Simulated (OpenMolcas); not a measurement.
**AlI (iodoaluminum) at CCSD(T)/def2-SVP (core potential)**

Aim: the energy change on altering one bond length of AlI (iodoaluminum) at CCSD(T)/def2-SVP (core potential), from 2 runs. 

The results are computed with OpenMolcas 26.06.

## (1) Starting point

The species is AlI (2 atoms), typed as a singlet with charge 0. As SMILES, `[Al][I]`. Geometry: the measured bond length.

Bond lengths: Al1–I2 2.537 Å.

## (2) The energy at CCSD(T)/def2-SVP (core potential)

Input file geom.xyz:

```xyz
2

Al     0.000000     0.000000     0.000000
I      0.000000     0.000000     2.537102
```

Input file job.inp:

```
&GATEWAY
BASLIB=$CurrDir
COORD=geom.xyz
BASIS=def2-SVP
GROUP=NoSym
&SEWARD
&SCF
PRORBITALS=0
&RASSCF
FILEORB=$Project.ScfOrb
SPIN=1
NACTEL=0 0 0
INACTIVE=19
RAS2=0
OUTORBITALS=Canonical
ORBLISTING=Nothing
&MOTRA
JOBIPH
FROZEN=9
&CCSDT
CCT
TRIPLES=2
ITERATIONS=50
EXTRAPOLATION=5 4
```

The basis set def2-SVP is read from a file made from the Basis Set Exchange's data (not shown).

Launch:

```bash
$ export MOLCAS_MEM=1860
$ pymolcas job.inp > job.log
```

The log of the run, shortened:

```text
--- Start Module: gateway ---
[...]
--- Stop Module: gateway /rc=_RC_ALL_IS_WELL_ ---
[...]
      Basis functions           44
[...]
       Convergence after  10 Iterations
[...]
::    Total SCF energy                               -538.5444378373
[...]
      Total spin, S                                     0.0000000000
[...]
      Number of active orbitals                  0
[...]
      Spin quantum number                      0.0
[...]
      Active orbitals                            0
[...]
      Number of CSFs                             1
[...]
      Number of root(s) required                 1
[...]
      Convergence after  4 iterations
[...]
      Natural orbitals and occupation numbers for root  1
      ************************************************************************************************************************
      *                                                    Final results                                                     *
      ************************************************************************************************************************
[...]
::    RASSCF root number  1 Total energy:   -538.54443784
[...]
      Total electronic charge=   38.000000
      Total            charge=   -0.000000
[...]
      Dipole Moment (debye):
      Origin of the operator (angstrom)=    0.0000    0.0000    2.0923
                   X=  6.5224E-16               Y= -9.6485E-17               Z= -1.9781E+00           Total=  1.9781E+00
      Quadrupole Moment (debye*angstrom):
[...]
--- Start Module: motra ---
[...]
      *** WARNING: Default frozen orbitals is overwritten by user input.
      *** Default values:   2
[...]
--- Stop Module: motra /rc=_RC_ALL_IS_WELL_ ---
--- Start Module: ccsdt ---
[...]
      Convergence after                    13  Iterations
      Total energy (diff) :    -538.72329067      -0.00000009
[...]
 METHOD                       : CCSD+T(CCSD)+<T3(1)WT1> = CCSD(T)
[...]
       CCSD     =      -538.7232906663271
[...]
--- Stop Module: ccsdt /rc=_RC_ALL_IS_WELL_ ---
[...]
```

Run time: 6.3 s. Hardware: 1 thread of Intel Xeon Platinum 8259CL at 2.50GHz (Skylake/Cascade Lake), shared host; peak memory 0.38 GiB.

## (3) The distorted shape, same level

Input file geom.xyz:

```xyz
2

Al     0.000000     0.000000     0.253702
I      0.000000     0.000000     2.537102
```

Input file job.inp:

```
* AlI CCSD(T)

&GATEWAY
 BasLib = $CurrDir
 Coord = geom.xyz
 Basis = def2-SVP
 Group = NoSym

&SEWARD

&SCF
 PrOrbitals = 0

&RASSCF
 FileOrb = $Project.ScfOrb
 Spin = 1
 Nactel = 0 0 0
 Inactive = 19
 Ras2 = 0
 OutOrbitals = Canonical
 OrbListing = Nothing

&MOTRA
 JobIph
 Frozen = 9

&CCSDT
 CCT
 Triples = 2
 Iterations = 50
 Extrapolation = 5 4
```

The basis set def2-SVP is read from a file made from the Basis Set Exchange's data (not shown).

Launch:

```bash
$ export MOLCAS_MEM=1860
$ pymolcas job.inp > job.log
```

The log of the run, shortened:

```text
--- Start Module: gateway ---
[...]
--- Stop Module: gateway /rc=_RC_ALL_IS_WELL_ ---
[...]
      Basis functions           44
[...]
       Convergence after  10 Iterations
[...]
::    Total SCF energy                               -538.5269351641
[...]
      Total spin, S                                     0.0000000000
[...]
      Number of active orbitals                  0
[...]
      Spin quantum number                      0.0
[...]
      Active orbitals                            0
[...]
      Number of CSFs                             1
[...]
      Number of root(s) required                 1
[...]
      Convergence after  4 iterations
[...]
      Natural orbitals and occupation numbers for root  1
      ************************************************************************************************************************
      *                                                    Final results                                                     *
      ************************************************************************************************************************
[...]
::    RASSCF root number  1 Total energy:   -538.52693516
[...]
      Total electronic charge=   38.000000
      Total            charge=   -0.000000
[...]
      Dipole Moment (debye):
      Origin of the operator (angstrom)=    0.0000    0.0000    2.1367
                   X=  1.4661E-15               Y=  2.6526E-15               Z= -5.3019E-02           Total=  5.3019E-02
      Quadrupole Moment (debye*angstrom):
[...]
--- Start Module: motra ---
[...]
      *** WARNING: Default frozen orbitals is overwritten by user input.
      *** Default values:   2
[...]
--- Stop Module: motra /rc=_RC_ALL_IS_WELL_ ---
--- Start Module: ccsdt ---
[...]
      Convergence after                    13  Iterations
      Total energy (diff) :    -538.70793617      -0.00000003
[...]
 METHOD                       : CCSD+T(CCSD)+<T3(1)WT1> = CCSD(T)
[...]
       CCSD     =      -538.7079361690486
[...]
--- Stop Module: ccsdt /rc=_RC_ALL_IS_WELL_ ---
[...]
```

Run time: 5.4 s. Hardware: 1 thread of Intel Xeon Platinum 8259CL at 2.50GHz (Skylake/Cascade Lake), shared host; peak memory 0.38 GiB.

## (4) Summary of results

Level: CCSD(T)/def2-SVP (core potential), 9 core orbitals frozen.

| quantity | value |
| --- | --- |
| first shape: total energy | -538.72795 Eh |
| first shape: dipole moment (mean-field density) | 1.98 D |
| first shape: HOMO energy (Hartree–Fock orbitals) | -8.64 eV |
| first shape: LUMO energy (Hartree–Fock orbitals) | 0.74 eV |
| first shape: HOMO–LUMO gap (Hartree–Fock orbitals) | 9.37 eV |
| first shape: correlation energy (9 core orbitals frozen) | -183.5 mEh |
| first shape: (T) correction | -4.66 mEh |
| distorted shape: total energy | -538.71273 Eh |
| distorted shape: dipole moment (mean-field density) | 0.05 D |
| distorted shape: HOMO energy (Hartree–Fock orbitals) | -8.22 eV |
| distorted shape: LUMO energy (Hartree–Fock orbitals) | 1.12 eV |
| distorted shape: HOMO–LUMO gap (Hartree–Fock orbitals) | 9.34 eV |
| distorted shape: correlation energy (9 core orbitals frozen) | -185.8 mEh |
| distorted shape: (T) correction | -4.80 mEh |
| energy change with the Al1–I2 bond shortened from 2.537 to 2.283 Å | 0.414 eV |

What this shows: With the Al1–I2 bond shortened from 2.537 to 2.283 Å the energy rises by 0.41 eV (9.6 kcal/mol). The first shape isn't relaxed at this level, so the change isn't measured from a minimum. The triples (first shape) make up 2.5 % of the correlation energy. The triples (distorted shape) make up 2.6 % of the correlation energy.
